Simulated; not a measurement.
# B2H4: interaction energy of a dimer with the counterpoise correction

How strongly do two molecules of B2H4 bind, and how much of that is basis error? Aim: the interaction energy of a dimer with the counterpoise correction, for B2H4, run from a script. SMILES: BB.

Program: the Python package of the program. Level of theory: r2SCAN/def2-SVP. These are calculated values, not measurements.

### Step 1. The structure

Bond lengths: B1–B2 1.680 Å, B1–H3 1.163 Å, B1–H4 1.173 Å, B2–H5 1.194 Å, B2–H6 1.189 Å. Angles: B1–B2–H5 119.6°, B1–B2–H6 120.6°, H5–B2–H6 119.7°, B2–B1–H3 119.6°, B2–B1–H4 116.7°, H3–B1–H4 123.3°.

No structure file is read: the coordinates are typed or built in the script.

### Step 2. The script

The input, dimer_b2h4.py:

```python
import dft

FIRST = [
    ('B', (-0.2157, -0.8255, -0.0667)),
    ('B', (0.2312, 0.7868, 0.0862)),
    ('H', (-0.6276, -1.397, 0.8582)),
    ('H', (-0.2154, -1.272, -1.1509)),
    ('H', (0.5676, 1.4004, -0.8812)),
    ('H', (0.2601, 1.3075, 1.1545)),
]
SECOND = [
    ('B', (3.3709, 1.4842, -2.4436)),
    ('B', (2.2398, 0.5132, -3.2185)),
    ('H', (3.7966, 1.158, -1.4121)),
    ('H', (3.7852, 2.3978, -3.0506)),
    ('H', (1.8702, 0.7992, -4.3172)),
    ('H', (1.7704, -0.4282, -2.6646)),
]

def energy(atoms, ghosts=()):
    molecule = dft.Crystal.molecule()
    for symbol, xyz in atoms:
        molecule = molecule.atom(symbol, xyz)
    calc = (
        molecule.calculation()
        .basis(gaussian='def2-SVP')
        .functional('r2scan')
    )
    deck = calc.input()
    if ghosts:
        deck = deck.set(dft.key.basis.gaussian.ghost_atoms, [{'symbol': s, 'position_ang': list(xyz)} for s, xyz in ghosts])
    return dft.Session.from_dict(deck).plan().execute().report['free_energy_ev']


def main() -> None:
    both = energy(FIRST + SECOND)
    alone = energy(FIRST) + energy(SECOND)
    ghosted = energy(FIRST, SECOND) + energy(SECOND, FIRST)
    print(f'dimer {both:.6f} eV')
    print(f'interaction, uncorrected   {23.060548 * (both - alone):8.3f} kcal/mol')
    print(f'interaction, counterpoise  {23.060548 * (both - ghosted):8.3f} kcal/mol')
    print(f'basis-set superposition    {23.060548 * (alone - ghosted):8.3f} kcal/mol')


if __name__ == '__main__':
    main()
```

### Step 3. Running it

The run is started by

```
python dimer_b2h4.py
```

Standard output:

```text
dimer -2825.111549 eV
interaction, uncorrected     -1.393 kcal/mol
interaction, counterpoise    -1.234 kcal/mol
basis-set superposition       0.159 kcal/mol
```

It took 9.5 s on 1 thread of Arm Neoverse V2, shared host; peak memory 0.19 GiB.

Lines on the test bed's own set-up are left out of the output.

### Step 4. The runs side by side

One row for each of the 5 runs:

```
run  system  ghost atoms  energy (eV)  SCF cycles  CPU time (s)
  1    B4H8      not set   -2825.1115          15           2.8
  2    B2H4      not set   -1412.5256          13          0.92
  3    B2H4      not set   -1412.5255          13          0.93
  4    B2H4  a list of 6   -1412.5289          13           2.2
  5    B2H4  a list of 6   -1412.5292          14           2.2
```

Totals carry meaning only in balanced differences at one level of theory.

### Step 5. Results

| quantity | value |
| --- | --- |
| interaction energy, uncorrected | -1.393 kcal/mol |
| interaction energy, counterpoise | -1.234 kcal/mol |
| runs compared | 5 |

What this shows: The counterpoise correction takes away 11 % of the apparent binding. Uncorrected it is -1.393 kcal/mol, with the counterpoise correction -1.234 kcal/mol; the difference, 0.16 kcal/mol, is the superposition error. Caveats:
- The dimer is a generated trial pose of unrelaxed monomers, not a minimum, so the figure is no binding energy, and the basis set is small.
- This level lacks the dispersion part of the attraction (electrostatics and induction are there), which can decide the sign where the interaction is weak.
